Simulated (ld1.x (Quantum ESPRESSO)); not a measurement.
# Ga: generating and testing an ultrasoft potential

Task: generate the file, and judge it by its errors in other configurations, its logarithmic derivatives, its ghosts and its cutoff.

The numbers are computed with ld1.x (Quantum ESPRESSO) 7.5 (PBE, scalar-relativistic, spin-unpolarised reference atom).

### 1 Settings

Typed settings, in words:

| Item | Value |
| --- | --- |
| element | gallium (Ga, Z = 31) |
| type | ultrasoft |
| frozen core | [Ar] |
| valence charge | 13 |
| reference configuration | 3d10 4s2 4p1 |
| partial waves | 4s (bound): rcut 1.50, rcutus 1.65 bohr; 4s channel at 2.95 Ry: rcut 1.50, rcutus 1.65 bohr; 4p (bound): rcut 1.70, rcutus 1.95 bohr; 4p channel at 3.65 Ry: rcut 1.70, rcutus 1.95 bohr; 3d (bound): rcut 0.80, rcutus 1.10 bohr; 3d channel at 1.3 Ry: rcut 0.80, rcutus 1.10 bohr; 4f channel at 0.05 Ry: rcut 1.45, rcutus 1.85 bohr; 4f channel at 2.8 Ry: rcut 1.45, rcutus 1.85 bohr |
| local potential | all-electron potential smoothed inside 1.80 bohr (lloc = -2) |
| core correction | not asked for |
| augmentation charge | built from norm-conserving waves at rcut, not smoothed further |

The outer shells as boxes (Hund's rule for the drawing; the calculation is spin-unpolarised):

```
[Ar] core
3d [↑↓][↑↓][↑↓][↑↓][↑↓]
4s [↑↓]
4p [↑ ][  ][  ]
```

An earlier all-electron run gives the scale for the radii.

All-electron outer shells of the reference configuration (PBE, scalar-relativistic, ld1.x):

```json
{"shell": "3s", "level (eV)": "-148.13", "outermost node (bohr)": "0.27", "outermost maximum (bohr)": "0.56"}
{"shell": "3p", "level (eV)": "-98.86", "outermost node (bohr)": "0.24", "outermost maximum (bohr)": "0.56"}
{"shell": "3d", "level (eV)": "-19.15", "outermost node (bohr)": "–", "outermost maximum (bohr)": "0.53"}
{"shell": "4s", "level (eV)": "-8.95", "outermost node (bohr)": "0.81", "outermost maximum (bohr)": "1.90"}
{"shell": "4p", "level (eV)": "-2.58", "outermost node (bohr)": "0.87", "outermost maximum (bohr)": "2.53"}
```

### 2 Generation

Ga.in reads:

```
 &input
   title='Ga', zed=31., rel=1, dft='PBE', iswitch=3,
   config='[Ar] 3d10 4s2 4p1 4f-2',
   nld=4, rlderiv=2.15, eminld=-3.0, emaxld=5.0, deld=0.02
 /
 &inputp
   pseudotype=3, tm=.true., lloc=-2, rcloc=1.80,
   nlcc=.false.,
   file_pseudopw='Ga.UPF', file_wfcaegen='ae.wfc', file_wfcncgen='nc.wfc', file_beta='beta', file_chi='chi', file_wfcusgen='us.wfc'
 /
8
4S  1  0   2.00   0.00  1.50  1.65  0.0
4S  1  0   0.00   2.95  1.50  1.65  0.0
4P  2  1   1.00   0.00  1.70  1.95  0.0
4P  2  1   0.00   3.65  1.70  1.95  0.0
3D  3  2  10.00   0.00  0.80  1.10  0.0
3D  3  2   0.00   1.30  0.80  1.10  0.0
4F  4  3  -2.00   0.05  1.45  1.85  0.0
4F  4  3  -2.00   2.80  1.45  1.85  0.0
 &test
   configts(1)='3d10 4s2 4p1'
 /
```

Run with:

```console
ld1.x < Ga.in > Ga.out
```

Output in Ga.out (without the banner and most projector matrices):

```text
     Program LD1 v.7.5
     --------------------------- All-electron run ----------------------------

     Ga
     scalar relativistic calculation

     atomic number is 31.00
     dft =PBE   lsd =0 sic =0 latt =0  beta=0.20 tr2=1.0E-14
     Exchange-correlation= PBE
                           (   1   4   3   4   0   0   0)
     mesh =1205 r(mesh) = 101.09016 a.u. xmin = -7.00 dx = 0.01250
     1 Ry =  13.60569312 eV, c = 137.03599908

     n l     nl                  e(Ry)          e(Ha)          e(eV)
     1 0     1S 1( 2.00)      -751.8885      -375.9443    -10229.9645
     2 0     2S 1( 2.00)       -92.7792       -46.3896     -1262.3250
     2 1     2P 1( 6.00)       -80.7630       -40.3815     -1098.8366
     3 0     3S 1( 2.00)       -10.8870        -5.4435      -148.1258
     3 1     3P 1( 6.00)        -7.2660        -3.6330       -98.8592
     3 2     3D 1(10.00)        -1.4078        -0.7039       -19.1544
     4 0     4S 1( 2.00)        -0.6577        -0.3288        -8.9483
     4 1     4P 1( 1.00)        -0.1896        -0.0948        -2.5791

     final scf error:  1.8E-15 reached in  28 iterations

     Etot =   -3887.879138 Ry,   -1943.939569 Ha,  -52897.290452 eV

     Ekin =    3953.977613 Ry,    1976.988806 Ha,   53796.606017 eV
     Encl =   -9369.232565 Ry,   -4684.616282 Ha, -127474.903073 eV
     Eh   =    1678.315257 Ry,     839.157629 Ha,   22834.642352 eV
     Exc  =    -150.939443 Ry,     -75.469722 Ha,   -2053.635748 eV

     normalization and overlap integrals

     s(1S/1S) =  1.000000  <r> =   0.0486  <r2> =    0.0032  r(max) =   0.0319
     s(2S/2S) =  1.000000  <r> =   0.2178  <r2> =    0.0560  r(max) =   0.1833
     s(2P/2P) =  1.000000  <r> =   0.1907  <r2> =    0.0446  r(max) =   0.1464
     s(3S/3S) =  1.000000  <r> =   0.6518  <r2> =    0.4906  r(max) =   0.5647
     s(3P/3P) =  1.000000  <r> =   0.6791  <r2> =    0.5442  r(max) =   0.5647
     s(3D/3D) =  1.000000  <r> =   0.8106  <r2> =    0.8629  r(max) =   0.5305
     s(4S/4S) =  1.000000  <r> =   2.3423  <r2> =    6.3902  r(max) =   1.8984
     s(4P/4P) =  1.000000  <r> =   3.4262  <r2> =   14.2371  r(max) =   2.5307

     ------------------------ End of All-electron run ------------------------

     --------------------- Generating US pseudopotential ---------------------

      Generating local potential from pseudized AE potential:
      Matching radius rcloc =   1.8000
      Enforcing V''(0)=0 (lloc=-2)

      Local pseudo, rcloc= 1.806 Estimated cut-off energy=     9.79 Ry

      Wfc   4S  rcut= 1.516  Using Troullier-Martins method
      Wfc-us  4S rcutus= 1.634  Estimated cut-off energy=    15.83 Ry

      Wfc   4S  rcut= 1.516  Using Troullier-Martins method
      Wfc-us  4S rcutus= 1.634  Estimated cut-off energy=    21.55 Ry

      Wfc   4P  rcut= 1.718  Using Troullier-Martins method
      Wfc-us  4P rcutus= 1.946  Estimated cut-off energy=    18.98 Ry

      Wfc   4P  rcut= 1.718  Using Troullier-Martins method
      Wfc-us  4P rcutus= 1.946  Estimated cut-off energy=    27.84 Ry

      Wfc   3D  rcut= 0.791  Using Troullier-Martins method
      Wfc-us  3D rcutus= 1.095  Estimated cut-off energy=    96.87 Ry

      Wfc   3D  rcut= 0.791  Using Troullier-Martins method
      Wfc-us  3D rcutus= 1.095  Estimated cut-off energy=   143.54 Ry

      Wfc   4F  rcut= 1.442  Using Troullier-Martins method
      Wfc-us  4F rcutus= 1.852  Estimated cut-off energy=    40.34 Ry

      Wfc   4F  rcut= 1.442  Using Troullier-Martins method
      Wfc-us  4F rcutus= 1.852  Estimated cut-off energy=    42.61 Ry

     ------------------- End of pseudopotential generation -------------------

     [... the all-electron block is printed once more ...]


     Computing logarithmic derivative in   2.13781
     Computing logarithmic derivative in   2.13781
     Computing the partial wave expansion
     R is outside the sphere for l=    0 j= 0.00
     R is outside the sphere for l=    0 j= 0.00
     R is outside the sphere for l=    1 j= 0.00
     R is outside the sphere for l=    1 j= 0.00
     R is outside the sphere for l=    2 j= 0.00
     R is outside the sphere for l=    2 j= 0.00
     R is outside the sphere for l=    3 j= 0.00
     R is outside the sphere for l=    3 j= 0.00

     ---------------------- Testing the pseudopotential ----------------------

     Ga
     scalar relativistic calculation

     atomic number is 31.00   valence charge is 13.00
     dft =PBE   lsd =0 sic =0 latt =0  beta=0.20 tr2=1.0E-14
     mesh =1205 r(mesh) = 101.09016 xmin = -7.00 dx = 0.01250

     n l     nl             e AE (Ry)        e PS (Ry)    De AE-PS (Ry)
     3 2     3D   1(10.00)       -1.40782       -1.40782        0.00000
     1 0     4S   1( 2.00)       -0.65769       -0.65769        0.00000
     2 1     4P   1( 1.00)       -0.18956       -0.18956       -0.00000

     eps = 5.1E-15  iter =  4

     Etot =   -3887.879138 Ry,   -1943.939569 Ha,  -52897.290452 eV
     Etotps =  -153.565283 Ry,     -76.782642 Ha,   -2089.362119 eV

     Ekin =      81.356657 Ry,      40.678329 Ha,    1106.913713 eV
     Encl =    -304.084927 Ry,    -152.042463 Ha,   -4137.286194 eV
     Ehrt =     144.158077 Ry,      72.079038 Ha,    1961.370553 eV
     Ecxc =     -20.687421 Ry,     -10.343710 Ha,    -281.466700 eV
     Epseu=     -54.307670 Ry,     -27.153835 Ha,    -738.893491 eV

     ---------------------- End of pseudopotential test ----------------------
```

Run time: 1.8 s. Hardware: 1 thread of Neoverse-V1, shared host. This counts the later configuration tests of the new file too.

Partial waves on a coarse radial grid (AE all-electron, PS pseudo):

| r (bohr) | 3d AE | 3d PS | 4s AE | 4s PS |
| --- | --- | --- | --- | --- |
| 0.098 | 0.1375 | 0.0082 | 0.1260 | 0.0166 |
| 0.195 | 0.4892 | 0.0603 | 0.1446 | 0.0348 |
| 0.292 | 0.8089 | 0.1798 | -0.0798 | 0.0565 |
| 0.390 | 1.0077 | 0.3616 | -0.2591 | 0.0834 |
| 0.488 | 1.0893 | 0.5686 | -0.3148 | 0.1162 |
| 0.585 | 1.0887 | 0.7499 | -0.2703 | 0.1550 |
| 0.682 | 1.0405 | 0.8675 | -0.1668 | 0.2000 |
| 0.780 | 0.9672 | 0.9049 | -0.0357 | 0.2513 |
| 0.878 | 0.8842 | 0.8720 | 0.1001 | 0.3072 |
| 0.975 | 0.8006 | 0.8004 | 0.2269 | 0.3655 |
| 1.072 | 0.7201 | 0.7202 | 0.3398 | 0.4248 |
| 1.170 | 0.6442 | 0.6442 | 0.4372 | 0.4838 |
| 1.268 | 0.5745 | 0.5745 | 0.5175 | 0.5394 |
| 1.365 | 0.5121 | 0.5121 | 0.5809 | 0.5892 |
| 1.463 | 0.4554 | 0.4554 | 0.6303 | 0.6323 |
| 1.560 | 0.4051 | 0.4051 | 0.6661 | 0.6663 |
| 1.658 | 0.3599 | 0.3599 | 0.6909 | 0.6909 |
| 1.755 | 0.3200 | 0.3200 | 0.7057 | 0.7057 |
| 1.852 | 0.2845 | 0.2845 | 0.7123 | 0.7123 |
| 1.950 | 0.2527 | 0.2527 | 0.7119 | 0.7119 |
| 2.047 | 0.2247 | 0.2247 | 0.7057 | 0.7057 |
| 2.145 | 0.1995 | 0.1995 | 0.6946 | 0.6946 |
| 2.242 | 0.1774 | 0.1774 | 0.6798 | 0.6798 |
| 2.340 | 0.1576 | 0.1576 | 0.6618 | 0.6618 |
| 2.438 | 0.1400 | 0.1400 | 0.6414 | 0.6414 |
| 2.535 | 0.1245 | 0.1245 | 0.6193 | 0.6193 |

[end of part 1 of 2]
